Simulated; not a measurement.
**C3H5FSi: single point in a Gaussian basis**

Computed with an electronic-structure code through its Python package. Level of theory: B3LYP/def2-SVPD.

**1. The system**

Bond lengths: F1–C2 1.330 Å, C2–C3 1.437 Å, C3–C4 1.267 Å, C4–Si5 1.822 Å, C2–H6 1.110 Å, C2–H7 1.101 Å, Si5–H8 1.491 Å, Si5–H9 1.487 Å, Si5–H10 1.484 Å. Angles: F1–C2–C3 106.7°, F1–C2–H6 110.8°, F1–C2–H7 108.1°, C3–C2–H6 111.1°, C3–C2–H7 111.1°, H6–C2–H7 109.1°, C2–C3–C4 175.5°, C3–C4–Si5 173.4°, C4–Si5–H8 112.6°, C4–Si5–H9 113.6°, C4–Si5–H10 109.9°, H8–Si5–H9 107.1°, H8–Si5–H10 105.4°, H9–Si5–H10 107.8°.

The script reads c3h5fsi.xyz:

```xyz
10

F    -2.30590   -0.53110   -1.73500
C    -1.10040   -0.02720   -1.98300
C    -0.39930   -0.00020   -0.72860
C     0.30400    0.02580    0.32540
Si    1.13870    0.02550    1.94490
H    -1.18010    0.99100   -2.41820
H    -0.59610   -0.68790   -2.70430
H     0.49090    0.94440    2.92360
H     1.20370   -1.31710    2.58190
H     2.52760    0.52570    1.79620
```

**2. The script**

energy_c3h5fsi.py

```python
"""Single point of C3H5FSi in a Gaussian basis."""

from pathlib import Path
import warnings

import dft as az

warnings.simplefilter("ignore", az.DeckWarning)

geometry = az.Crystal.molecule_from_extxyz("c3h5fsi.xyz")

setup = geometry.calculation().basis(gaussian="def2-SVPD").functional("b3lyp").orbitals()
result = setup.run(threads=1, backend="cpu", runs_dir="out")
summary = result.report

print("reference energy %16.6f eV" % summary["reference_energy_ev"])
print("total energy     %16.6f eV" % summary["free_energy_ev"])
print("occupied orbitals outside the frozen core (up, down):", summary["n_occupied"], " frozen:", summary["n_frozen"], " virtual:", summary["n_virtual"])

state = summary["mean_field"]["state"]
print(f"mean field: {state['energy']['hartree']:.7f} Ha, <S^2> = {abs(state['spin_squared']):.4f}, stability: {state.get('stability', {}).get('kind')}")

lines = Path(summary["orbitals_path"]).read_text().splitlines()
field_of = lambda key: [line.split("=")[1].strip() for line in lines if line.startswith(key)]
orbitals = [(27.211386 * float(e), s, float(n)) for e, s, n in zip(field_of("Ene="), field_of("Spin="), field_of("Occup="))]
homo = max(e for e, _, n in orbitals if n > 0.5)
lumo = min(e for e, _, n in orbitals if n < 0.5)
print(f"HOMO {homo:.3f} eV, LUMO {lumo:.3f} eV, gap {lumo - homo:.3f} eV")
```

**3. Running it**

Command:

```sh
$ python energy_c3h5fsi.py
```

Q: Estimate wall time and peak memory on 1 thread of Arm Neoverse V1, shared host.

About 5.9 s, with a peak of 0.35 GiB.
